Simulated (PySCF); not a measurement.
# A workflow on B2H2F2 (SMILES BB(F)F)

Wanted: a saddle-point search (RPBE-D3(BJ)/6-31G), then vibrational wavenumbers, then the energy, then a single-point energy (MP2/def2-mTZVP), then the energy of B2H2F2. The job is set up through a Python script.

The calculation is run with PySCF 2.14.0.

## (1) The structure to begin with

B2H2F2 has 6 atoms, charge 0, and is taken as a singlet. As SMILES, `BB(F)F`. The run starts from this shape.

Bond lengths: B1–B2 1.666 Å, B2–F3 1.327 Å, B2–F4 1.326 Å, B1–H5 1.168 Å, B1–H6 1.168 Å. Angles: B1–B2–F3 124.1°, B1–B2–F4 124.5°, F3–B2–F4 111.4°, B2–B1–H5 121.9°, B2–B1–H6 121.9°, H5–B1–H6 116.2°.

## (2) A transition-state search at RPBE-D3(BJ)/6-31G (sfX2C) (run 1)

The input, calc.py:

```python
from pyscf import gto, dft
from pyscf.geomopt.geometric_solver import kernel as optimise

mol = gto.M(
    atom=[
    ('B', (-0.384060, 0.723310, -0.312960)),
    ('B', (0.345050, -0.650110, 0.286370)),
    ('F', (0.646000, -1.713150, -0.448520)),
    ('F', (0.700630, -0.821130, 1.551970)),
    ('H', (-1.088552, 1.385050, 0.342774)),
    ('H', (-0.225232, 1.074584, -1.415438)),
],
    basis='6-31g',
    max_memory=1860,
    charge=0,
    verbose=3,
)

mf = dft.RKS(mol)
mf.xc = 'rpbe'
mf = mf.sfx2c1e()
mf.disp = 'd3bj'
converged, mol_eq = optimise(mf, maxsteps=60, transition=True, hessian=True)
print('converged:', converged)
print(mol_eq.tostring())

mf.reset(mol_eq)
mol = mol_eq
mf.kernel()
e_tot = mf.e_tot
print('E(%s) = %.9f' % ('RPBE', e_tot))
```

Started as:

```console
$ OMP_NUM_THREADS=1 python calc.py
```

Standard output:

```text
converged SCF energy = -250.759698773038

WARN: DFTD3 does not support analytical Hessian, using finite difference

WARN: Mole.unit (angstrom) is changed to Bohr

[... 53 lines left out ...]
WARN: Mole.unit (angstrom) is changed to Bohr
[... 45 lines left out ...]
converged SCF energy = -250.762812804715
[... 192 lines left out ...]
converged SCF energy = -250.769420162826
[... 191 lines left out ...]
converged SCF energy = -250.768029161223
[... 192 lines left out ...]
converged SCF energy = -250.769149718111
[... 192 lines left out ...]
converged SCF energy = -250.771217764845
[... 191 lines left out ...]
converged SCF energy = -250.771620256572
[... 191 lines left out ...]
converged SCF energy = -250.772899889488
[... 159 lines left out ...]
Converged! =D
[... 1 line left out ...]
converged: True
B           0.61314501        0.69137554        0.09879515
B          -0.30718405       -0.68836668        0.35406597
F          -0.98099389       -1.32736973       -0.67084651
F          -0.44648458       -1.26856665        1.60153709
H           0.13342751        1.79427329        0.18346748
H           1.78454283        0.62696128       -0.17930094
converged SCF energy = -250.772899972269
E(RPBE) = -250.772899972
```

Wall time 2.7 min (1 thread of Arm Neoverse V2, shared host); peak memory 0.62 GiB.

Step by step:

```tsv
step	energy from the first frame kept (eV)	largest force (eV/Å)
0	0.0000	2.8204
3	-0.2120	0.2913
6	-0.2501	0.0954
9	-0.2645	0.1008
12	-0.2631	0.0951
15	-0.2507	0.0961
18	-0.2377	0.0931
21	-0.2307	0.0911
24	-0.2443	0.0945
27	-0.2832	0.0929
30	-0.3017	0.0878
33	-0.3134	0.0807
36	-0.3158	0.0836
39	-0.3276	0.0786
42	-0.3291	0.0786
45	-0.3498	0.0436
48	-0.3591	0.0135
51	-0.3592	0.0126
54	-0.3592	0.0116
55	-0.3592	0.0115
```

After the run. Bond lengths: B1–B2 1.678 Å, B2–F3 1.383 Å, B2–F4 1.383 Å, B1–H5 1.206 Å, B1–H6 1.206 Å. Angles: B1–B2–F3 122.3°, B1–B2–F4 122.5°, F3–B2–F4 115.2°, B2–B1–H5 121.5°, B2–B1–H6 121.6°, H5–B1–H6 116.8°.

## (3) Vibrational wavenumbers at RPBE-D3(BJ)/6-31G (sfX2C) (run 2)

The input, input.py:

```python
from pyscf import gto, dft, symm
from pyscf.hessian import thermo

mol = gto.M(
    atom=[
    ('B', (0.967595, 1.451345, -0.269845)),
    ('B', (0.047266, 0.071602, -0.014574)),
    ('F', (-0.630587, -0.574861, -1.033583)),
    ('F', (-0.085929, -0.500803, 1.235868)),
    ('H', (0.484211, 2.553897, -0.201938)),
    ('H', (2.135974, 1.386134, -0.560246)),
],
    max_memory=1860,
    verbose=3,
    basis='6-31g',
)

myscf = dft.RKS(mol)
myscf.xc = 'rpbe'
myscf = myscf.x2c()
myscf.disp = 'd3bj'
myscf.kernel()

e_final = myscf.e_tot
print('E = %.10f Eh' % e_final)
hess = myscf.Hessian().kernel()
modes = thermo.harmonic_analysis(mol, hess)
thermo.dump_normal_mode(mol, modes)
symm.geom.TOLERANCE = 1e-3  # for the symmetry number
th = thermo.thermo(myscf, modes['freq_au'], 800, 101325)
thermo.dump_thermo(mol, th)
```

Started as:

```console
$ OMP_NUM_THREADS=1 python input.py
```

Standard output:

```text
converged SCF energy = -250.77287142486
E = -250.7728714249 Eh

WARN: DFTD3 does not support analytical Hessian, using finite difference

WARN: Mole.unit (angstrom) is changed to Bohr

[... 66 lines left out ...]
Gibbs free energy [Eh] -250.83653
```

Run time: 25 s. Hardware: 1 thread of Arm Neoverse V2, shared host; peak memory 0.59 GiB.

## (4) The energy at RPBE-D3(BJ)/6-31G (sfX2C) (run 4)

The input, run.py:

```python
from pyscf import gto, dft

mol = gto.Mole()
mol.atom = [
    ('B', (-0.384060, 0.723310, -0.312960)),
    ('B', (0.345050, -0.650110, 0.286370)),
    ('F', (0.646000, -1.713150, -0.448520)),
    ('F', (0.700630, -0.821130, 1.551970)),
    ('H', (-1.545580, 0.840870, -0.348270)),
    ('H', (0.237960, 1.620200, -0.728600)),
]
mol.spin = 0
mol.charge = 0
mol.basis = '6-31g'
mol.max_memory = 1860
mol.verbose = 3
mol.build()

mf = dft.RKS(mol)
mf.xc = 'rpbe'
mf = mf.x2c()
mf.disp = 'd3bj'
mf.kernel()

etot = mf.e_tot
print('E(%s) = %.9f' % ('RPBE', etot))
```

Started as:

```console
$ OMP_NUM_THREADS=1 python run.py
```

Standard output:

```text
converged SCF energy = -250.765101220981
E(RPBE) = -250.765101221
```

Wall time 2.3 s (1 thread of Arm Neoverse V2, shared host); peak memory 0.23 GiB.

## (5) A single-point energy at MP2/def2-mTZVP (density fitting, IEF-PCM water) (run 5)

The input, start.xyz:

```xyz
6

B      0.613145     0.691376     0.098795
B     -0.307184    -0.688367     0.354066
F     -0.980994    -1.327370    -0.670847
F     -0.446485    -1.268567     1.601537
H      0.133428     1.794273     0.183467
H      1.784543     0.626961    -0.179301
```

The input, input.py:

```python
from pyscf import gto, scf, mp, solvent

mol = gto.M(
    atom='start.xyz',
    basis='def2-mtzvp',
    charge=0,
    max_memory=1860,
    verbose=3,
)

mf = scf.RHF(mol)
mf = mf.density_fit()
mf = mf.PCM()
mf.with_solvent.method = 'IEF-PCM'
mf.with_solvent.eps = 78.3553  # water
mf.kernel()

pt = mp.MP2(mf, frozen=4).run()
etot = pt.e_tot
print('E = %.10f Eh' % etot)
dip = mf.dip_moment()
pop, q = mf.mulliken_pop()
```

Started as:

```console
$ OMP_NUM_THREADS=1 python input.py
```

Standard output:

```text
WARN: PCM is an experimental feature. It is still in testing.
Features and APIs may be changed in the future.

converged SCF energy = -249.596988944823
[... 3 lines left out ...]
Dipole moment(X, Y, Z, Debye):  1.18494,  1.77639, -0.32198
[... 89 lines left out ...]
charge of    5H =      0.00964
```

Run time: 7.5 s. Hardware: 1 thread of Arm Neoverse V2, shared host; peak memory 0.24 GiB.

## (6) The energy at MP2/def2-mTZVP (density fitting, IEF-PCM water) (run 6)

The input, input.xyz:

```xyz
6

B     -0.384060     0.723310    -0.312960
B      0.345050    -0.650110     0.286370
F      0.646000    -1.713150    -0.448520
F      0.700630    -0.821130     1.551970
H     -1.545580     0.840870    -0.348270
H      0.237960     1.620200    -0.728600
```

The input, job.py:

```python
# BB(F)F
from pyscf import gto, mp, solvent

mol = gto.Mole()
mol.atom = 'input.xyz'
mol.charge = 0
mol.max_memory = 1860
mol.verbose = 3
mol.basis = 'def2-mtzvp'
mol.build()

mf = mol.RHF()
mf = mf.density_fit()
mf = mf.PCM()
mf.with_solvent.method = 'IEF-PCM'
mf.with_solvent.eps = 78.3553
mf.kernel()

pt = mp.MP2(mf, frozen=4).run()
e_final = pt.e_tot
print('E = %.10f Eh' % e_final)
mf.analyze()
```

Started as:

```console
$ OMP_NUM_THREADS=1 python job.py
```

Standard output:

```text
WARN: PCM is an experimental feature. It is still in testing.
Features and APIs may be changed in the future.

[... 6 lines left out ...]
MO #2   energy= -26.3112415950828  occ= 2
[... 9 lines left out ...]
MO #12  energy= -0.656960605935942 occ= 2
[... 9 lines left out ...]
MO #22  energy= 0.219616802752596  occ= 0
[... 9 lines left out ...]
MO #32  energy= 0.700458539090967  occ= 0
[... 9 lines left out ...]
MO #42  energy= 1.09535839034142   occ= 0
[... 9 lines left out ...]
MO #52  energy= 1.8065972985045    occ= 0
[... 9 lines left out ...]
MO #62  energy= 2.59921233340857   occ= 0
[... 9 lines left out ...]
MO #72  energy= 3.6807352426249    occ= 0
[... 9 lines left out ...]
MO #82  energy= 58.6875455833463   occ= 0
[... 7 lines left out ...]
Dipole moment(X, Y, Z, Debye): -0.89511,  1.68520, -0.71216
```

It took 7.5 s on 1 thread of Arm Neoverse V2, shared host; peak memory 0.24 GiB.

## (7) Summary of results

```
                                                          quantity          value
                 run 1, RPBE-D3(BJ)/6-31G: total energy at the end  -250.77290 Eh
                           run 1, RPBE-D3(BJ)/6-31G: dipole moment         1.53 D
                             run 1, RPBE-D3(BJ)/6-31G: HOMO energy       -7.88 eV
                             run 1, RPBE-D3(BJ)/6-31G: LUMO energy       -3.34 eV
                           run 1, RPBE-D3(BJ)/6-31G: HOMO–LUMO gap        4.53 eV
                       run 1, RPBE-D3(BJ)/6-31G: dispersion energy  -36.96 kJ/mol
                            run 2, RPBE-D3(BJ)/6-31G: total energy  -250.77287 Eh
                       run 2, RPBE-D3(BJ)/6-31G: dispersion energy  -36.97 kJ/mol
              run 2, RPBE-D3(BJ)/6-31G: lowest harmonic wavenumber       200 cm⁻¹
             run 2, RPBE-D3(BJ)/6-31G: highest harmonic wavenumber      2628 cm⁻¹
                       run 2, RPBE-D3(BJ)/6-31G: zero-point energy    74.4 kJ/mol
                            run 4, RPBE-D3(BJ)/6-31G: total energy  -250.76510 Eh
                           run 4, RPBE-D3(BJ)/6-31G: dipole moment         1.48 D
                             run 4, RPBE-D3(BJ)/6-31G: HOMO energy       -7.85 eV
                             run 4, RPBE-D3(BJ)/6-31G: LUMO energy       -3.26 eV
                           run 4, RPBE-D3(BJ)/6-31G: HOMO–LUMO gap        4.59 eV
                       run 4, RPBE-D3(BJ)/6-31G: dispersion energy  -37.70 kJ/mol
                               run 5, MP2/def2-mTZVP: total energy  -250.13114 Eh
       run 5, MP2/def2-mTZVP: dipole moment (Hartree–Fock density)         2.16 D
        run 5, MP2/def2-mTZVP: HOMO energy (Hartree–Fock orbitals)      -13.25 eV
        run 5, MP2/def2-mTZVP: LUMO energy (Hartree–Fock orbitals)        1.35 eV
      run 5, MP2/def2-mTZVP: HOMO–LUMO gap (Hartree–Fock orbitals)       14.59 eV
run 5, MP2/def2-mTZVP: correlation energy (4 core orbitals frozen)     -534.1 mEh
                 run 5, MP2/def2-mTZVP: solvent term in the energy   -14.0 kJ/mol
                               run 6, MP2/def2-mTZVP: total energy  -250.13310 Eh
       run 6, MP2/def2-mTZVP: dipole moment (Hartree–Fock density)         2.04 D
```

The program (run 2, RPBE-D3(BJ)/6-31G) took a symmetry number of 1 where this shape has 2, so the entropy in its output is too high by R ln(2/1) = 1.38 cal/(mol K). Mulliken charges (run 1, RPBE-D3(BJ)/6-31G) run from -0.27 on F3 to +0.57 on B2; they depend strongly on the basis. All 12 modes (run 2, RPBE-D3(BJ)/6-31G) are real, so the shape is a minimum at this level. Mulliken charges (run 4, RPBE-D3(BJ)/6-31G) run from -0.25 on F3 to +0.53 on B2. Mulliken charges (run 5, MP2/def2-mTZVP) of the mean-field density run from -0.47 on F3 to +0.81 on B2. Mulliken charges (run 6, MP2/def2-mTZVP) of the mean-field density run from -0.45 on F3 to +0.79 on B2; they depend strongly on the basis.
